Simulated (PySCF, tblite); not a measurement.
# C₄H₆F₄SeSi: geometry, infrared bands and NMR shifts

Wanted: the infrared bands and NMR shifts of C₄H₆F₄SeSi (`FC(F)=C(F)C[C@H](F)[Se][SiH3]`), by calculation.

The runs use tblite 0.8.0 and PySCF 2.14.0, with density-fitted response routines of our own; the level of theory stands in each step. All values are computed, except where a source is named. Atoms are numbered from 0 throughout.

**1. The molecule as given**

16 atoms, charge 0, multiplicity 1; geometry from: force field or distance geometry start.

Bonds of the start (Å): F0–C1 1.36, C1–F2 1.34, C1–C3 1.33, C3–F4 1.38, C3–C5 1.49, C5–C6 1.52, C6–F7 1.38, C6–Se8 1.96, Se8–Si9 2.26, C5–H10 1.10, C5–H11 1.11, C6–H12 1.09, Si9–H13 1.46, Si9–H14 1.47, Si9–H15 1.47.

**2. Optimising the geometry with GFN2-xTB**

What the job is given:

```
{"job": {"kind": "relax", "xc": "GFN2-xTB", "basis": "xTB"}, "charge": 0, "multiplicity": 1}
F     -2.242700     1.826100    -0.641500
C     -2.760800     0.579500    -0.489300
F     -3.885100     0.188500    -1.106400
C     -2.150700    -0.302400     0.289300
F     -2.693900    -1.562500     0.438600
C     -0.898600     0.010600     1.031800
C      0.197500    -0.934400     0.579600
F     -0.130800    -2.253800     0.837700
Se     1.821200    -0.444300     1.561600
Si     3.290100     0.527900     0.146400
H     -1.047600    -0.095900     2.114600
H     -0.600100     1.031900     0.724200
H      0.372700    -0.763300    -0.478900
H      3.574400     1.871400     0.656200
H      2.641400     0.616800    -1.171700
H      4.505600    -0.287100     0.031300
```

Command:

```
> OMP_NUM_THREADS=1 python probes_run.py task.json out
```

One launch serves the whole session: the jobs run in the order shown.

Log:

```text
step      E/eV     max force
  0    -964.17237    1.550
  1    -964.30402    1.145
  2    -964.41833    1.088
  3    -964.46366    0.786
  4    -964.49965    0.496
  5    -964.52205    0.381
  6    -964.53261    0.253
  7    -964.53918    0.195
  8    -964.54525    0.234
  9    -964.55062    0.247
 10    -964.55416    0.168
 11    -964.55635    0.141
 12    -964.55851    0.137
 13    -964.56141    0.175
 14    -964.56449    0.176
 15    -964.56688    0.112
 16    -964.56860    0.093
 17    -964.57003    0.097
 18    -964.57138    0.105
 19    -964.57279    0.105
 20    -964.57431    0.114
 21    -964.57603    0.141
 22    -964.57765    0.120
 23    -964.57875    0.081
 24    -964.57943    0.059
 25    -964.57999    0.091
 26    -964.58060    0.094
 27    -964.58129    0.075
 28    -964.58205    0.079
 29    -964.58296    0.114
 30    -964.58408    0.134
 31    -964.58534    0.112
 32    -964.58658    0.120
 33    -964.58779    0.101
 34    -964.58910    0.145
 35    -964.59039    0.143
 36    -964.59148    0.091
 37    -964.59242    0.086
 38    -964.59348    0.085
 39    -964.59484    0.128
 40    -964.59627    0.112
 41    -964.59739    0.092
 42    -964.59829    0.094
 43    -964.59935    0.106
 44    -964.60077    0.138
 45    -964.60251    0.135
 46    -964.60447    0.146
 47    -964.60685    0.129
 48    -964.61003    0.170
 49    -964.61423    0.207
 50    -964.61535    0.336
 51    -964.61912    0.218
 52    -964.62111    0.113
 53    -964.62252    0.087
 54    -964.62385    0.081
 55    -964.62487    0.105
 56    -964.62562    0.060
 57    -964.62616    0.048
 58    -964.62662    0.040
 59    -964.62710    0.058
 60    -964.62756    0.051
 61    -964.62804    0.053
 62    -964.62865    0.065
 63    -964.62939    0.078
 64    -964.63023    0.073
 65    -964.63110    0.061
 66    -964.63200    0.069
 67    -964.63286    0.064
 68    -964.63362    0.084
 69    -964.63429    0.070
 70    -964.63514    0.082
 71    -964.63654    0.074
 72    -964.63733    0.066
 73    -964.63811    0.073
 74    -964.63859    0.064
 75    -964.63915    0.064
 76    -964.63980    0.074
 77    -964.64051    0.066
 78    -964.64106    0.054
 79    -964.64148    0.079
 80    -964.64187    0.076
 81    -964.64235    0.066
 82    -964.64273    0.055
 83    -964.64300    0.032
 84    -964.64322    0.041
 85    -964.64346    0.045
 86    -964.64369    0.037
 87    -964.64393    0.042
 88    -964.64418    0.039
 89    -964.64446    0.041
 90    -964.64475    0.048
 91    -964.64509    0.046
 92    -964.64554    0.046
 93    -964.64630    0.070
 94    -964.64727    0.094
 95    -964.64859    0.107
 96    -964.64974    0.076
 97    -964.65095    0.077
 98    -964.65155    0.087
 99    -964.65330    0.088
100    -964.65643    0.129
101    -964.66067    0.182
102    -964.65630    0.440
103    -964.66873    0.163
104    -964.67289    0.123
105    -964.67914    0.215
106    -964.68237    0.093
107    -964.68471    0.086
108    -964.68768    0.214
109    -964.68986    0.088
110    -964.69142    0.085
111    -964.69507    0.075
112    -964.69605    0.072
113    -964.69688    0.051
114    -964.69745    0.069
115    -964.69829    0.076
116    -964.69957    0.075
117    -964.70071    0.053
118    -964.70129    0.047
119    -964.70175    0.048
120    -964.70210    0.047
121    -964.70243    0.049
122    -964.70279    0.046
123    -964.70319    0.041
124    -964.70362    0.044
125    -964.70397    0.048
126    -964.70424    0.038
127    -964.70446    0.040
128    -964.70468    0.043
129    -964.70496    0.054
130    -964.70538    0.056
131    -964.70593    0.050
132    -964.70651    0.037
133    -964.70686    0.077
134    -964.70716    0.048
135    -964.70740    0.042
136    -964.70775    0.047
137    -964.70805    0.045
138    -964.70857    0.053
139    -964.70915    0.079
140    -964.70978    0.062
141    -964.71041    0.069
142    -964.71108    0.067
143    -964.70979    0.169
144    -964.71203    0.039
145    -964.71231    0.036
146    -964.71288    0.037
147    -964.71301    0.034
148    -964.71318    0.030
149    -964.71326    0.032
150    -964.71337    0.028
151    -964.71346    0.036
152    -964.71354    0.025
153    -964.71363    0.025
154    -964.71377    0.026
155    -964.71398    0.033
156    -964.71427    0.040
157    -964.71459    0.034
158    -964.71489    0.040
159    -964.71508    0.030
160    -964.71520    0.024
161    -964.71533    0.030
162    -964.71548    0.039
163    -964.71567    0.040
164    -964.71587    0.029
165    -964.71604    0.031
166    -964.71613    0.025
167    -964.71618    0.016
168    -964.71621    0.013
169    -964.71624    0.014
170    -964.71628    0.023
171    -964.71632    0.025
172    -964.71635    0.016
173    -964.71637    0.010
```

Along the way: (not every step is listed)

```
step  energy from step 0 (eV)  largest force (eV/Å)
   0                   0.0000                1.5500
   1                  -0.1317                1.1451
   2                  -0.2460                1.0885
   3                  -0.2913                0.7857
   4                  -0.3273                0.4959
   5                  -0.3497                0.3814
   6                  -0.3602                0.2531
   7                  -0.3668                0.1953
   8                  -0.3729                0.2343
  24                  -0.4071                0.0592
  40                  -0.4239                0.1124
  56                  -0.4533                0.0599
  72                  -0.4650                0.0660
  88                  -0.4718                0.0390
 104                  -0.5005                0.1234
 120                  -0.5297                0.0472
 136                  -0.5354                0.0474
 152                  -0.5412                0.0249
 168                  -0.5438                0.0128
 169                  -0.5439                0.0145
 170                  -0.5439                0.0232
 171                  -0.5439                0.0254
 172                  -0.5440                0.0156
 173                  -0.5440                0.0099
```

Close pairs (by a distance rule), those that changed most:

```
   bond  before (Å)  after (Å)  change (Å)
Se8–Si9       2.260      2.298      +0.038
  C3–F4       1.380      1.343      -0.038
  F0–C1       1.359      1.331      -0.028
 C6–Se8       1.960      1.983      +0.023
  C1–F2       1.341      1.322      -0.019
  C6–F7       1.384      1.365      -0.019
 C5–H11       1.108      1.093      -0.015
Si9–H15       1.468      1.457      -0.011
```

The next job starts from the end point, and lists it.

**3. Vibrational analysis with GFN2-xTB**

What the job is given:

```
{"job": {"kind": "ir", "xc": "GFN2-xTB", "basis": "xTB"}, "charge": 0, "multiplicity": 1}
F     -2.344684     1.348000    -0.931598
C     -2.769217     0.139278    -0.572218
F     -3.776352    -0.253270    -1.332562
C     -2.222178    -0.533744     0.433146
F     -2.705784    -1.747935     0.740568
C     -1.067826    -0.053946     1.258778
C      0.228859    -0.010739     0.457157
F      0.572233    -1.264478     0.041260
Se     1.699262     0.716381     1.571187
Si     3.389144     0.260820     0.082276
H     -0.941354    -0.739608     2.099676
H     -1.259303     0.951310     1.641990
H      0.139918     0.609389    -0.442733
H      4.528462     0.954502     0.664469
H      2.965764     0.818359    -1.200341
H      3.555459    -1.185375     0.012501
```

Log:

```text
mode    cm-1     km/mol
  1      17.4      1.39
  2      29.4      0.57
  3      47.7      3.08
  4      60.3      2.23
  5      89.1      0.19
  6     109.2      0.84
  7     157.6      2.23
  8     180.3      0.21
  9     207.0      3.60
 10     278.8      9.99
 11     324.6      4.55
 12     356.2     38.22
 13     386.9     20.76
 14     434.6      3.15
 15     458.4      9.06
 16     483.6     11.40
 17     512.9     29.13
 18     528.8     21.59
 19     531.2      7.26
 20     669.1     21.23
 21     729.4    148.25
 22     743.7    619.23
 23     765.0    134.43
 24     772.5     46.09
 25     860.7     24.92
 26     988.8     56.09
 27    1066.5     42.98
 28    1082.5    183.43
 29    1147.7    100.24
 30    1189.6     11.44
 31    1207.0    283.21
 32    1232.1     54.38
 33    1269.6     25.06
 34    1312.4     58.95
 35    1416.9      5.59
 36    1776.8     97.98
 37    2281.1    198.30
 38    2318.0    164.37
 39    2336.2    225.48
 40    2904.7     16.74
 41    2973.4      7.22
 42    2995.9      1.49
```

Which atoms move in the most intense modes:

```
cm⁻¹  km/mol                                atoms
 729   148.2         H13 58 %, H14 27 %, H15 11 %
 744   619.2         H13 37 %, H15 30 %, H14 26 %
 765   134.4                   H15 47 %, H14 40 %
1082   183.4  H12 19 %, C3 17 %, C6 12 %, C1 11 %
1207   283.2            C1 69 %, F2 15 %, F0 12 %
2281   198.3                             H14 96 %
2318   164.4                             H15 92 %
2336   225.5                             H13 91 %
```

**4. Nuclear shieldings: PBE0/pcSseg-1**

Settings changed since step 3:

```diff
@@ -1,2 +1,2 @@
-{"job": {"kind": "ir", "xc": "GFN2-xTB", "basis": "xTB"}, "charge": 0, "multiplicity": 1}
+{"job": {"kind": "nmr", "xc": "PBE0", "basis": "pcSseg-1"}, "charge": 0, "multiplicity": 1}
 F     -2.344684     1.348000    -0.931598
```

Method: GIAO PBE0/pcSseg-1 NMR shielding, non-relativistic, gas phase.

Log:

```text
coarse grid: 70496 points
cycle   1  E = -3245.0046727481  dE =  3.435e-01  |g| = 1.057e+00  |ddm| = 3.815e+00
cycle   2  E = -3244.8604161378  dE =  1.443e-01  |g| = 1.339e+00  |ddm| = 1.395e+00
cycle   3  E = -3245.1287761050  dE = -2.684e-01  |g| = 2.208e-01  |ddm| = 9.862e-01
cycle   4  E = -3245.1355525620  dE = -6.776e-03  |g| = 5.500e-02  |ddm| = 1.738e-01
cycle   5  E = -3245.1359392881  dE = -3.867e-04  |g| = 1.937e-02  |ddm| = 5.628e-02
cycle   6  E = -3245.1359971082  dE = -5.782e-05  |g| = 3.733e-03  |ddm| = 1.578e-02
cycle   7  E = -3245.1359990724  dE = -1.964e-06  |g| = 1.373e-03  |ddm| = 4.201e-03
final grid: 148480 points
cycle   8  E = -3245.1360376934  dE =  5.758e-07  |g| = 2.135e-03  |ddm| = 3.408e-03
cycle   9  E = -3245.1360357769  dE =  1.916e-06  |g| = 3.542e-03  |ddm| = 4.821e-03
cycle  10  E = -3245.1360387753  dE = -2.998e-06  |g| = 2.584e-04  |ddm| = 3.016e-03
cycle  11  E = -3245.1360387899  dE = -1.458e-08  |g| = 2.420e-05  |ddm| = 2.160e-04
cycle  12  E = -3245.1360387900  dE = -8.185e-11  |g| = 7.844e-06  |ddm| = 2.604e-05
converged SCF energy = -3245.1360387900

GIAO shielding tensors (ppm)
atom      isotropic    diamagn.    paramagn.     s11        s22        s33       span
  0 F      295.588     477.035    -181.447    258.177    309.497    319.090     60.913
  1 C       18.958     250.408    -231.450    -44.215     43.995     57.095    101.310
  2 F      272.297     467.828    -195.531    247.248    280.553    289.090     41.842
  3 C       49.734     251.053    -201.319      9.202     55.883     84.117     74.916
  4 F      345.554     467.430    -121.876    286.608    373.279    376.775     90.167
  5 C      145.301     251.378    -106.077    130.048    138.620    167.235     37.187
  6 C       83.670     245.754    -162.084     39.932     86.571    124.506     84.574
  7 F      352.362     476.975    -124.613    326.508    342.499    388.078     61.570
  8 Se    1800.050    3001.677   -1201.627   1199.040   1608.885   2592.226   1393.186
  9 Si     409.421     879.351    -469.930    370.644    409.173    448.446     77.802
 10 H       28.531      29.929      -1.397     23.389     30.458     31.747      8.358
 11 H       28.623      30.136      -1.513     23.025     30.200     32.645      9.620
 12 H       25.472      33.049      -7.577     21.201     24.440     30.774      9.573
 13 H       27.067      27.978      -0.911     23.086     24.486     33.628     10.542
 14 H       26.835      29.178      -2.342     22.715     25.027     32.764     10.048
 15 H       26.825      28.772      -1.947     22.113     25.253     33.108     10.994
```

Wall time 1.7 min (1 thread of Arm Neoverse N1, shared host); peak memory 0.99 GiB.

The references, computed at this level on geometries of the same kind, shield at (ppm): 1H TMS 31.72, 13C TMS 186.9, 29Si TMS 349.2, 19F CFCl3 170.9, 77Se Me2Se 1758. Their shielding less the atom's gives the shift. The references are single molecules in the gas phase, so shifts against H2O, NH3, PH3, H3PO4 or CFCl3 are not on the usual liquid scales and can be off by tens of ppm. Atoms listed in one row are averaged.

```
        atoms                               environment  σ (ppm)  δ (ppm)
           C1           fully substituted alkene carbon     19.0    168.0
           C3           fully substituted alkene carbon     49.7    137.2
           C6                 sp3 CH bonded to F and Se     83.7    103.3
           C5                           allylic sp3 CH2    145.3     41.6
          H12  hydrogen on an sp3 CH bonded to F and Se    25.47     6.25
H13, H14, H15        hydrogen on a silicon bonded to Se    26.91     4.81
          H10            hydrogen on an allylic sp3 CH2    28.53     3.19
          H11            hydrogen on an allylic sp3 CH2    28.62     3.09
           F2                          vinylic fluorine    272.3   -101.4
           F0                          vinylic fluorine    295.6   -124.6
           F4                          vinylic fluorine    345.6   -174.6
           F7                 fluorine on an sp3 carbon    352.4   -181.4
          Se8                  selenium bonded to C, Si     1800      -42
          Si9                 silicon bonded to Se, 3 H    409.4    -60.3
```

The run also stored atomic charges by several schemes (e):

```
atoms  Mulliken    IAO  Hirshfeld  ESP fit
   F0     -0.25  -0.25      -0.06    -0.16
   C1      0.55   0.50       0.14     0.42
   F2     -0.23  -0.23      -0.06    -0.14
   C3      0.11   0.19       0.04    -0.11
   F4     -0.26  -0.25      -0.08    -0.11
   C5     -0.19  -0.30      -0.09    -0.11
   C6      0.07   0.08       0.05    -0.14
   F7     -0.30  -0.30      -0.10    -0.10
  Se8     -0.35  -0.14      -0.07    -0.23
  Si9      0.53   0.50       0.28     0.28
```

Mayer bond orders: F0–C1 1.00, C1–F2 1.02, C1–C3 1.72, C3–F4 0.97, C3–C5 1.02, C5–C6 0.98, C6–F7 0.88, C6–Se8 1.02, Se8–Si9 0.90.

**5. What came out**

```
                                                              quantity                               value
                             strongest single infrared mode (GFN2-xTB)                744 cm⁻¹, 619 km/mol
                                          zero-point energy (GFN2-xTB)                       56.1 kcal/mol
                                13C shifts against TMS (PBE0/pcSseg-1)       168.0, 137.2, 103.3, 41.6 ppm
1H shifts against TMS (PBE0/pcSseg-1, means over atoms taken as alike)          6.25, 4.81, 3.19, 3.09 ppm
                              19F shifts against CFCl3 (PBE0/pcSseg-1)  -101.4, -124.6, -174.6, -181.4 ppm
                             77Se shifts against Me2Se (PBE0/pcSseg-1)                             -42 ppm
                               29Si shifts against TMS (PBE0/pcSseg-1)                           -60.3 ppm
```

In words: The optimisation took 173 steps and gained 0.544 eV; among the close pairs (by a distance rule), Se8–Si9 changed most, from 2.260 to 2.298 Å. No mode is imaginary among the 42: a minimum at this level. The strongest single mode, at 744 cm⁻¹, is spread over several atoms, H13, H15, H14 among them. GFN2-xTB is a fitted tight-binding method: band positions and strengths are rough. Its intensities can rank the bands wrongly. The most deshielded hydrogen is H12 (hydrogen on an sp3 CH bonded to F and Se), at 6.25 ppm: its carbon carries F, hence the downfield position. At PBE0/pcSseg-1: The widest tensor belongs to Se8: span 1393 ppm, with a paramagnetic part of -1202 ppm. Spin-orbit coupling is left out, which matters for shieldings and couplings at and beside the heavy atoms.
